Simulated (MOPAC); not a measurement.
# C2H6O2Zn (SMILES C[O][Zn][O]C): PM6-D3H4

What is the adiabatic ionisation energy of C2H6O2Zn at PM6-D3H4? 

The results are computed with MOPAC 23.2.5.

8 further runs of the same task are left out: 1 that didn't finish, 7 set aside as unsound or not needed.

**1. Starting point**

C2H6O2Zn: 11 atoms, total charge 0, spin state singlet. As SMILES, `C[O][Zn][O]C`. All atoms were displaced at random from a relaxed shape. The run starts from this shape.

Bond lengths: C1–O2 1.414 Å, O2–Zn3 1.775 Å, Zn3–O4 1.747 Å, O4–C5 1.407 Å, C1–H6 1.097 Å, C1–H7 1.080 Å, C1–H8 1.115 Å, C5–H9 1.101 Å, C5–H10 1.096 Å, C5–H11 1.102 Å. Some angles: C1–O2–Zn3 125.2°, O2–Zn3–O4 173.9°, Zn3–O4–C5 126.9°, O2–C1–H6 107.9°, O2–C1–H7 114.1°, O2–C1–H8 110.6°, O4–C5–H9 110.8°, O4–C5–H10 108.8°, O4–C5–H11 113.8°, H6–C1–H7 106.9°.

**2. A geometry optimisation at PM6-D3H4**

Input file mol.mop:

```
EF GNORM=0.01 PRECISE CYCLES=300 MULLIK DISP PM6-D3H4 AUX(PRECISION=6) T=10M THREADS=1
C2H6O2Zn optimise

C     -0.730057 +1    -0.892166 +1     2.492783 +1
O      0.051258 +1     0.121269 +1     1.892259 +1
Zn     0.531514 +1     0.167698 +1     0.184049 +1
O      1.174746 +1     0.251627 +1    -1.437952 +1
C      0.571310 +1     0.855479 +1    -2.555875 +1
H     -0.887316 +1    -0.618037 +1     3.543260 +1
H     -1.707751 +1    -1.015568 +1     2.051252 +1
H     -0.199261 +1    -1.872134 +1     2.453530 +1
H     -0.396274 +1     0.381245 +1    -2.782768 +1
H      1.224229 +1     0.719005 +1    -3.425635 +1
H      0.365283 +1     1.930179 +1    -2.423032 +1
```

The run is started by

```
$ mopac mol.mop
```

mol.out:

```text
MOPAC v23.2.5
PM6-D3H4 CALCULATION RESULTS
[...]
 *  GNORM      - EXIT WHEN GRADIENT NORM DROPS BELOW 0.010
[...]
           Empirical Formula: C2 H6 O2 Zn  =    11 atoms
      MOLECULAR POINT GROUP   :   C2
[...]
 CYCLE:     1 TIME:   0.012 TIME LEFT: 10.00M  GRAD.:    56.052 HEAT: -40.26789
[...]
 CYCLE:    80 TIME:   0.004 TIME LEFT: 10.00M  GRAD.:     0.010 HEAT: -47.58635
[...]
     SCF FIELD WAS ACHIEVED
[...]
                              SUM =        -47.58635 KCAL/MOL = FINAL HEAT OF FORMATION
          TOTAL ENERGY            =       -936.77951 EV
          ELECTRONIC ENERGY       =      -2674.22995 EV
          CORE-CORE REPULSION     =       1737.45044 EV
          COSMO AREA              =        124.35 SQUARE ANGSTROMS
          COSMO VOLUME            =         97.90 CUBIC ANGSTROMS
          GRADIENT NORM           =          0.00958          =       0.00289 PER ATOM
          IONIZATION POTENTIAL    =         10.873207 EV
          HOMO LUMO ENERGIES (EV) =        -10.873 -1.334
          NO. OF FILLED LEVELS    =         14
          MOLECULAR WEIGHT        =        127.4482         POINT GROUP:  C2
[...]
                             CARTESIAN COORDINATES
   1    C       -0.604715718    -0.891484988     2.562385726
   2    O       -0.050163119     0.048579171     1.690128380
   3   Zn        0.418219185     0.131615444     0.149420106
   4    O        0.986532485     0.245575903    -1.355285504
   5    C        0.674223278     0.917333737    -2.539900182
   6    H       -0.698076332    -0.311474975     3.516763971
   7    H       -1.599062298    -1.207714419     2.168022850
   8    H        0.102794838    -1.748280372     2.663572566
   9    H       -0.345417185     0.609751341    -2.871534958
  10    H        1.469645548     0.554888086    -3.241267710
  11    H        0.747520895     2.015973281    -2.359496635
           Empirical Formula: C2 H6 O2 Zn  =    11 atoms
[...]
              NET ATOMIC CHARGES AND DIPOLE CONTRIBUTIONS
  ATOM NO.   TYPE          CHARGE      No. of ELECS.   s-Pop       p-Pop
    1          C          -0.036822        4.0368     1.09788     2.93895
    2          O          -0.476324        6.4763     1.56526     4.91107
    3         Zn           0.265094        1.7349     0.82223     0.91267
    4          O          -0.476304        6.4763     1.56530     4.91100
    5          C          -0.036836        4.0368     1.09788     2.93896
    6          H           0.139980        0.8600     0.86002
    7          H           0.119321        0.8807     0.88068
    8          H           0.121291        0.8787     0.87871
    9          H           0.119325        0.8807     0.88067
   10          H           0.139984        0.8600     0.86002
   11          H           0.121290        0.8787     0.87871
 DIPOLE           X         Y         Z       TOTAL
 POINT-CHG.    -1.722    -0.533    -0.621     1.907
 HYBRID         0.183     0.057     0.066     0.202
 SUM           -1.539    -0.477    -0.555     1.704
[...]
 * JOB ENDED NORMALLY *
[...]
```

It took 0.32 s on 1 thread of Arm Neoverse N1, shared host.

Steps, from the record of the run:

```
step  energy from the first frame kept (eV)  largest force (eV/Å)
   0                                 0.0000                1.1338
   4                                -0.1923                1.2904
   8                                -0.2816                0.6550
  12                                -0.2988                0.0626
  16                                -0.3047                0.1469
  20                                -0.3086                0.0774
  24                                -0.3097                0.0434
  28                                -0.3132                0.1016
  32                                -0.3160                0.0202
  36                                -0.3162                0.0048
  40                                -0.3162                0.0118
  44                                -0.3165                0.0054
  48                                -0.3165                0.0075
  52                                -0.3167                0.0128
  56                                -0.3168                0.0036
  60                                -0.3168                0.0056
  64                                -0.3170                0.0519
  68                                -0.3172                0.0115
  72                                -0.3173                0.0064
  76                                -0.3174                0.0013
  79                                -0.3174                0.0003
```

After the run. Bond lengths: C1–O2 1.397 Å, O2–Zn3 1.612 Å, Zn3–O4 1.612 Å, O4–C5 1.397 Å, C1–H6 1.121 Å, C1–H7 1.115 Å, C1–H8 1.116 Å, C5–H9 1.115 Å, C5–H10 1.121 Å, C5–H11 1.116 Å. Some angles: C1–O2–Zn3 138.3°, O2–Zn3–O4 176.1°, Zn3–O4–C5 138.3°, O2–C1–H6 102.5°, O2–C1–H7 108.9°, O2–C1–H8 108.8°, O4–C5–H9 108.9°, O4–C5–H10 102.5°, O4–C5–H11 108.8°, H6–C1–H7 111.9°.

**3. The doublet cation: a structure relaxation at PM6-D3H4**

Input file calc.mop:

```
CHARGE=1 DOUBLET CYCLES=300 DISP UHF GNORM=0.05 PM6-D3H4 AUX(PRECISION=9) THREADS=1
job C2H6O2Zn

C     -0.604716 1    -0.891485 1     2.562386 1
O     -0.050163 1     0.048579 1     1.690128 1
Zn     0.418219 1     0.131615 1     0.149420 1
O      0.986532 1     0.245576 1    -1.355286 1
C      0.674223 1     0.917334 1    -2.539900 1
H     -0.698076 1    -0.311475 1     3.516764 1
H     -1.599062 1    -1.207714 1     2.168023 1
H      0.102795 1    -1.748280 1     2.663573 1
H     -0.345417 1     0.609751 1    -2.871535 1
H      1.469646 1     0.554888 1    -3.241268 1
H      0.747521 1     2.015973 1    -2.359497 1
```

The run is started by

```
$ mopac calc.mop
```

calc.out:

```text
MOPAC v23.2.5
PM6-D3H4 CALCULATION RESULTS
[...]
 *  GNORM      - EXIT WHEN GRADIENT NORM DROPS BELOW 0.050
[...]
           Empirical Formula: C2 H6 O2 Zn  =    11 atoms
      MOLECULAR POINT GROUP   :   C2
[...]
 CYCLE:     1 TIME:   0.023 TIME LEFT:  2.00D  GRAD.:   162.822 HEAT:  190.6461
[...]
 CYCLE:   209 TIME:   0.000 TIME LEFT:  2.00D  GRAD.:     0.040 HEAT:  169.4957
[...]
     SCF FIELD WAS ACHIEVED
[...]
                              SUM =        169.49574 KCAL/MOL = FINAL HEAT OF FORMATION
          TOTAL ENERGY            =       -927.36822 EV
          ELECTRONIC ENERGY       =      -2589.24274 EV
          CORE-CORE REPULSION     =       1661.87452 EV
          COSMO AREA              =        129.82 SQUARE ANGSTROMS
          COSMO VOLUME            =        103.30 CUBIC ANGSTROMS
          GRADIENT NORM           =          0.04035          =       0.01217 PER ATOM
          IONIZATION POTENTIAL    =         14.449480 EV
          ALPHA SOMO LUMO (EV)    =        -14.449 -7.382
          BETA  SOMO LUMO (EV)    =        -14.735 -7.713
          NO. OF ALPHA ELECTRONS  =         14
          NO. OF BETA  ELECTRONS  =         13
          MOLECULAR WEIGHT        =        127.4482         POINT GROUP:  Cs
[...]
                             CARTESIAN COORDINATES
   1    C       -0.442146025    -1.074634182     2.638222323
   2    O       -0.148621710     0.148169533     2.088699284
   3   Zn        0.273134553     0.329819852     0.120410369
   4    O        0.619323594     0.006574106    -1.653949050
   5    C        0.905703216     0.962529420    -2.653294135
   6    H       -1.452515657    -0.895167105     3.156963232
   7    H       -0.445588213    -1.969344628     1.978319072
   8    H        0.306210228    -1.160189514     3.507042769
   9    H        0.044898246     1.641623354    -2.835143028
  10    H        1.031684609     0.229670120    -3.514430367
  11    H        1.856260250     1.501873860    -2.451450611
           Empirical Formula: C2 H6 O2 Zn  =    11 atoms
[...]
              NET ATOMIC CHARGES AND DIPOLE CONTRIBUTIONS
  ATOM NO.   TYPE          CHARGE      No. of ELECS.   s-Pop       p-Pop
    1          C          -0.312837        4.3128     1.13379     3.17905
    2          O           0.071115        5.9289     1.86507     4.06381
    3         Zn           0.503329        1.4967     1.02964     0.46703
    4          O          -0.337944        6.3379     1.80827     4.52967
    5          C          -0.170736        4.1707     1.11319     3.05754
    6          H           0.265663        0.7343     0.73434
    7          H           0.205748        0.7943     0.79425
    8          H           0.265816        0.7342     0.73418
    9          H           0.154174        0.8458     0.84583
   10          H           0.201457        0.7985     0.79854
   11          H           0.154214        0.8458     0.84579
 DIPOLE           X         Y         Z       TOTAL
 POINT-CHG.    -1.188    -1.187     4.500     4.803
 HYBRID        -0.063     0.230     0.473     0.530
 SUM           -1.251    -0.957     4.973     5.217
[...]
                    (S**2)  =    0.971086
[...]
 * JOB ENDED NORMALLY *
[...]
```

It took 0.95 s on 1 thread of Arm Neoverse N1, shared host.

Step by step:

```
step  energy from the first frame kept (eV)  largest force (eV/Å)
   0                                 0.0000                5.1250
   9                                -0.7626                0.4849
  18                                -0.8341                0.0547
  27                                -0.8428                0.0770
  36                                -0.8517                0.0537
  45                                -0.8604                0.0712
  54                                -0.8906                0.3395
  63                                -0.9019                0.0312
  72                                -0.9030                0.0195
  81                                -0.9046                0.0195
  90                                -0.9054                0.0088
  99                                -0.9053                0.0345
 108                                -0.9057                0.0113
 117                                -0.9070                0.0143
 126                                -0.9093                0.0259
 135                                -0.9115                0.0491
 144                                -0.9138                0.0945
 153                                -0.9158                0.0258
 162                                -0.9164                0.0495
 171                                -0.9165                0.0599
 180                                -0.9169                0.0024
 189                                -0.9171                0.0053
 198                                -0.9172                0.0016
 207                                -0.9172                0.0032
 208                                -0.9172                0.0009
```

After the run. Bond lengths: C1–O2 1.372 Å, O2–Zn3 2.021 Å, Zn3–O4 1.836 Å, O4–C5 1.412 Å, C1–H6 1.150 Å, C1–H7 1.112 Å, C1–H8 1.150 Å, C5–H9 1.111 Å, C5–H10 1.138 Å, C5–H11 1.111 Å. Some angles: C1–O2–Zn3 121.0°, O2–Zn3–O4 164.7°, Zn3–O4–C5 127.1°, O2–C1–H6 103.3°, O2–C1–H7 118.7°, O2–C1–H8 103.3°, O4–C5–H9 111.9°, O4–C5–H10 97.0°, O4–C5–H11 111.9°, H6–C1–H7 113.0°.

**4. What came out**

At PM6-D3H4:

| quantity | value |
| --- | --- |
| run 1, PM6-D3H4: total energy at the end | -34.42601 Eh |
| run 1, PM6-D3H4: dipole moment | 1.70 D |
| run 1, PM6-D3H4: HOMO energy | -10.87 eV |
| run 1, PM6-D3H4: LUMO energy | -1.33 eV |
| run 1, PM6-D3H4: HOMO–LUMO gap | 9.54 eV |
| run 1, PM6-D3H4: dispersion energy | -4.28 kJ/mol |
| run 1, PM6-D3H4: heat of formation | -47.6 kcal/mol |
| doublet cation: total energy at the end | -34.08015 Eh |
| doublet cation: HOMO energy (over α and β) | -14.45 eV |
| doublet cation: LUMO energy (over α and β) | -7.71 eV |
| doublet cation: dispersion energy | -3.61 kJ/mol |
| doublet cation: heat of formation | 169.5 kcal/mol |
| doublet cation: ⟨S²⟩ | 0.971 |
| adiabatic ionisation energy (to the doublet cation, no zero-point term) | 9.414 eV |

In words: The adiabatic ionisation energy (to the doublet cation, no zero-point term) is 9.41 eV (217 kcal/mol). The optimisation (run 1, PM6-D3H4) took 79 steps and changed the energy by -0.317 eV. ⟨S²⟩ (doublet cation) is 0.97 where a pure doublet has 0.75: the reference is spin-contaminated. The optimisation (doublet cation) took 208 steps and changed the energy by -0.917 eV.
